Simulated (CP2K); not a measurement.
**C2H9AlBN (SMILES CB(C)[NH][AlH2]) at PM6**

Aim: the energy difference between two shapes of C2H9AlBN at PM6, from 2 runs. 

The calculation is run with CP2K 2026.2.

4 further runs of the same task are left out: 1 that didn't finish, 3 set aside as unsound or not needed.

## (1) The molecule

C2H9AlBN has 14 atoms, charge 0, and is taken as a singlet. SMILES: `CB(C)[NH][AlH2]`. The shape comes from GFN2-xTB, which is rough for such elements, and wasn't checked as a minimum.

Bond lengths: C1–B2 1.588 Å, B2–C3 1.587 Å, B2–N4 1.415 Å, N4–Al5 1.811 Å, C1–H6 1.107 Å, C1–H7 1.088 Å, C1–H8 1.088 Å, C3–H9 1.090 Å, C3–H10 1.088 Å, C3–H11 1.088 Å, N4–H12 1.016 Å, Al5–H13 1.544 Å, Al5–H14 1.543 Å. Some angles: C1–B2–C3 121.9°, C1–B2–N4 115.2°, C3–B2–N4 122.9°, B2–N4–Al5 117.6°, B2–C1–H6 109.3°, B2–C1–H7 112.6°, B2–C1–H8 113.1°, B2–C3–H9 109.8°, B2–C3–H10 112.1°, B2–C3–H11 113.4°.

## (2) Energy and forces at PM6

File job.inp:

```
&FORCE_EVAL
    METHOD Quickstep
    &DFT
        CHARGE 0
        MULTIPLICITY 1
        &QS
            METHOD PM6
            EPS_DEFAULT 1.0E-10
            &SE
                &COULOMB
                    CUTOFF [angstrom] 50
                    RC_RANGE [angstrom] 0
                &END
                &EXCHANGE
                    CUTOFF [angstrom] 50
                    RC_RANGE [angstrom] 0
                &END
            &END
        &END
        ! no periodic images
        &POISSON
            PERIODIC NONE
            POISSON_SOLVER ANALYTIC
        &END
        &SCF
            SCF_GUESS ATOMIC
            EPS_SCF 1.0E-07
            MAX_SCF 150
            &DIAGONALIZATION
                ALGORITHM STANDARD
            &END
            &MIXING
                METHOD DIRECT_P_MIXING
                ALPHA 0.4
            &END
        &END
        ! extra output
        &PRINT
            &MOMENTS
                PERIODIC F
                REFERENCE COM
                MAX_MOMENT 1
            &END
            &MO ON
                ENERGIES T
                OCCUPATION_NUMBERS T
                NDIGITS 6
                &EACH
                    QS_SCF 0
                &END
                ADD_LAST NUMERIC
            &END
            &HIRSHFELD OFF
            &END
        &END
    &END
    ! structure
    &SUBSYS
        ! vacuum box
        &CELL
            ABC [angstrom] 11.9 14 11.8
            PERIODIC NONE
        &END
        &COORD
            C     -0.629060    -0.035040     1.231910
            B     -0.089780     0.439930    -0.184340
            C     -0.446610     1.865680    -0.782440
            N      0.706470    -0.505410    -0.873310
            Al     1.005980    -2.098650    -0.065360
            H     -0.310640    -1.079130     1.413990
            H     -0.239820     0.567140     2.050520
            H     -1.714200    -0.009010     1.305580
            H     -1.457440     1.852970    -1.188910
            H     -0.432290     2.643340    -0.021650
            H      0.216560     2.175430    -1.587700
            H      1.050980    -0.202020    -1.779410
            H      0.111630    -3.319100    -0.374790
            H      2.228210    -2.296120     0.855910
        &END
        &TOPOLOGY
            &CENTER_COORDINATES
            &END
        &END
    &END
    &PRINT
        &FORCES ON
        &END
    &END
&END

&GLOBAL
    PROJECT job
    RUN_TYPE ENERGY_FORCE
    PRINT_LEVEL MEDIUM
&END
```

Run with:

```console
$ OMP_NUM_THREADS=1 cp2k.psmp job.inp > job.out
```

Standard output:

```text
CP2K| version string:                                       CP2K version 2026.2
[...]
 GLOBAL| Method name                                                        CP2K
[...]
 GLOBAL| Run type                                                   ENERGY_FORCE
[...]
                             - Atoms:                                         14
[...]
                             - Spherical basis functions:                     34
[...]
 Number of electrons:                                                         28
[...]
     1 P_Mix/Diag. 0.40E+00    0.0     0.82564192       -15.5464707501 -1.55E+01
[...]
    17 DIIS/Diag.  0.31E-07    0.0     0.00000009       -23.9821574396 -9.95E-13
  *** SCF run converged in    17 steps ***
  Core-core repulsion energy [eV]:                           1887.41772077657652
  Core Hamiltonian energy [eV]:                             -1036.22418362007443
  Two-electron integral energy [eV]:                        -3007.56245790576759
  Electronic energy [eV]:                                   -2540.00541257295845
  Total energy [eV]:                                         -652.58769179638170
  Atomic reference energy [eV]:                               653.56278953608341
  Heat of formation [kcal/mol]:                                22.48628984875104
[...]
 SE_DIPOLE| Moment [Debye]         -0.40075636       0.60233917       0.40011504
 SE_DIPOLE| Derivative [a.u.]       0.00000000       0.00000000       0.00000000
 ENERGY| Total FORCE_EVAL ( QS ) energy [hartree]            -23.982157439565370
 FORCES| Atomic forces [hartree/bohr]
 FORCES|   Atom     x               y               z               |f|
 FORCES|      1  5.43152795E-04 -9.56814344E-03  7.22194867E-03   1.20000386E-02
 FORCES|      2  2.37240958E-03 -3.58245737E-03 -1.23956648E-03   4.47200772E-03
 FORCES|      3 -1.17354069E-03  3.02885616E-03 -2.64395061E-03   4.18827437E-03
 FORCES|      4 -3.97560636E-03  1.53249865E-02 -4.91658034E-03   1.65781006E-02
 FORCES|      5  7.12667226E-03  4.55223590E-04 -1.37786129E-02   1.55192415E-02
 FORCES|      6 -1.36858177E-02  9.67903307E-03  1.59368031E-02   2.31293532E-02
 FORCES|      7  2.18505951E-03  2.62301284E-03 -1.56375394E-03   3.75499771E-03
 FORCES|      8 -9.79686549E-04  9.73369830E-04 -3.49054506E-03   3.75381664E-03
 FORCES|      9 -1.64948376E-03 -3.26976162E-03  3.04764853E-04   3.67491760E-03
 FORCES|     10  1.77301701E-03 -1.88478859E-03  3.10422499E-03   4.04131540E-03
 FORCES|     11  1.95352839E-03 -1.83558439E-03  5.50402931E-04   2.73652820E-03
 FORCES|     12  4.00572412E-03 -8.09055301E-03 -1.04154741E-03   9.08777722E-03
 FORCES|     13 -8.52730216E-03 -6.22805165E-03 -4.70219608E-03   1.15591590E-02
[...]
```

It took 0.42 s on 1 thread of Arm Neoverse N1, shared host; peak memory 0.14 GiB.

## (3) The distorted shape at the same level

File run.inp:

```
&GLOBAL
 PROJECT run
 RUN_TYPE ENERGY_FORCE
 PRINT_LEVEL MEDIUM
&END GLOBAL

&FORCE_EVAL
 METHOD Quickstep
 &DFT
  &QS
   METHOD PM6
   EPS_DEFAULT 1.0E-10
   &SE
    &COULOMB
     CUTOFF [angstrom] 50
     RC_RANGE [angstrom] 0
    &END COULOMB
    &EXCHANGE
     CUTOFF [angstrom] 50
     RC_RANGE [angstrom] 0
    &END EXCHANGE
   &END SE
  &END QS
  # cluster boundary conditions
  &POISSON
   PERIODIC NONE
   POISSON_SOLVER ANALYTIC
  &END POISSON
  # self-consistent field
  &SCF
   SCF_GUESS ATOMIC
   EPS_SCF 1.0E-07
   MAX_SCF 150
   &DIAGONALIZATION
    ALGORITHM STANDARD
   &END DIAGONALIZATION
   &MIXING
    METHOD DIRECT_P_MIXING
    ALPHA 0.4
   &END MIXING
  &END SCF
  # extra output
  &PRINT
   &MOMENTS
    PERIODIC F
    REFERENCE COM
    MAX_MOMENT 1
   &END MOMENTS
   &MO ON
    ENERGIES T
    OCCUPATION_NUMBERS T
    NDIGITS 6
    &EACH
     QS_SCF 0
    &END EACH
    ADD_LAST NUMERIC
   &END MO
   &HIRSHFELD OFF
   &END HIRSHFELD
  &END PRINT
 &END DFT
 # structure
 &SUBSYS
  &CELL
   ABC 12 14 11.8
   PERIODIC NONE
  &END CELL
  &COORD
   C     -0.643664    -0.018699     1.222496
   B      0.001469     0.436347    -0.133146
   C     -0.475855     1.913197    -0.731527
   N      0.731302    -0.548195    -0.808313
   Al     0.903967    -2.181941    -0.062376
   H     -0.284133    -1.007508     1.412904
   H     -0.264989     0.545521     2.038819
   H     -1.730018     0.018705     1.350290
   H     -1.466003     1.890747    -1.194325
   H     -0.497628     2.616953    -0.082349
   H      0.202273     2.128107    -1.692623
   H      1.061578    -0.237143    -1.749037
   H      0.156444    -3.342665    -0.300532
   H      2.315454    -2.303764     0.902526
  &END COORD
  &TOPOLOGY
   &CENTER_COORDINATES
   &END CENTER_COORDINATES
  &END TOPOLOGY
 &END SUBSYS
 &PRINT
  &FORCES ON
  &END FORCES
 &END PRINT
&END FORCE_EVAL
```

Run with:

```console
$ OMP_NUM_THREADS=1 cp2k.psmp -i run.inp -o run.out
```

Standard output:

```text
CP2K| version string:                                       CP2K version 2026.2
[...]
 GLOBAL| Method name                                                        CP2K
[...]
 GLOBAL| Run type                                                   ENERGY_FORCE
[...]
                             - Atoms:                                         14
[...]
                             - Spherical basis functions:                     34
[...]
 Number of electrons:                                                         28
[...]
     1 P_Mix/Diag. 0.40E+00    0.0     0.82073605       -15.4987310658 -1.55E+01
[...]
    17 DIIS/Diag.  0.45E-07    0.0     0.00000006       -23.9338324513 -1.22E-12
  *** SCF run converged in    17 steps ***
  Core-core repulsion energy [eV]:                           1883.97665162369572
  Core Hamiltonian energy [eV]:                             -1035.90623867295017
  Two-electron integral energy [eV]:                        -2998.68622988192647
  Electronic energy [eV]:                                   -2535.24935361391317
  Total energy [eV]:                                         -651.27270199021757
  Atomic reference energy [eV]:                               653.56278953608341
  Heat of formation [kcal/mol]:                                52.81067757485455
[...]
 SE_DIPOLE| Moment [Debye]          0.01726025       1.24413321       0.90234321
 SE_DIPOLE| Derivative [a.u.]       0.00000000       0.00000000       0.00000000
 ENERGY| Total FORCE_EVAL ( QS ) energy [hartree]            -23.933832451277496
 FORCES| Atomic forces [hartree/bohr]
 FORCES|   Atom     x               y               z               |f|
 FORCES|      1 -5.63729364E-03 -4.84235274E-03  1.44720420E-02   1.62686035E-02
 FORCES|      2 -3.22704288E-02  3.07079025E-02 -1.63718752E-02   4.74593947E-02
 FORCES|      3  3.55642373E-02 -6.75670574E-02 -8.20206745E-02   1.12060311E-01
 FORCES|      4  3.21627015E-03  2.32694754E-02 -2.98099527E-02   3.79532102E-02
 FORCES|      5  1.13537536E-01  6.67328812E-02  3.90045229E-02   1.37351383E-01
 FORCES|      6 -1.19602384E-02 -1.09617417E-02  2.02104118E-02   2.59165551E-02
 FORCES|      7  7.50584301E-03  1.49511160E-02  1.14236494E-02   2.02576730E-02
 FORCES|      8  2.39769807E-03  1.38469936E-04 -1.02710676E-02   1.05481259E-02
 FORCES|      9 -1.50065350E-03 -1.00273305E-02  3.79836510E-03   1.08271369E-02
 FORCES|     10  7.66117146E-03  4.82474422E-02  4.71922537E-02   6.79236191E-02
 FORCES|     11 -2.01618775E-02 -3.36800550E-03  3.98091566E-02   4.47505722E-02
 FORCES|     12  1.25226977E-03 -1.41709181E-02  1.04001887E-02   1.76223445E-02
 FORCES|     13 -5.76812288E-02 -7.73068161E-02 -2.06205275E-02   9.86340415E-02
[...]
```

Wall time 0.42 s (1 thread of Arm Neoverse N1, shared host); peak memory 0.14 GiB.

## (4) Outcome

Level: PM6.

| quantity | value |
| --- | --- |
| first shape: total energy | -23.98216 Eh |
| first shape: dipole moment | 0.83 D |
| first shape: HOMO energy | -9.69 eV |
| first shape: heat of formation at this unrelaxed shape | 22.5 kcal/mol |
| first shape: largest force on an atom | 1.189 eV/Å |
| distorted shape: total energy | -23.93383 Eh |
| distorted shape: dipole moment | 1.54 D |
| distorted shape: HOMO energy | -9.62 eV |
| distorted shape: heat of formation at this unrelaxed shape | 52.8 kcal/mol |
| distorted shape: largest force on an atom | 7.063 eV/Å |
| energy change with the atoms displaced | 1.315 eV |

**Reading.** With the atoms displaced the energy rises by 1.31 eV (127 kJ/mol). The first shape isn't relaxed at this level, so the change isn't measured from a minimum. The largest force (first shape) is 1.19 eV/Å: the shape isn't a stationary point for this species at this level.
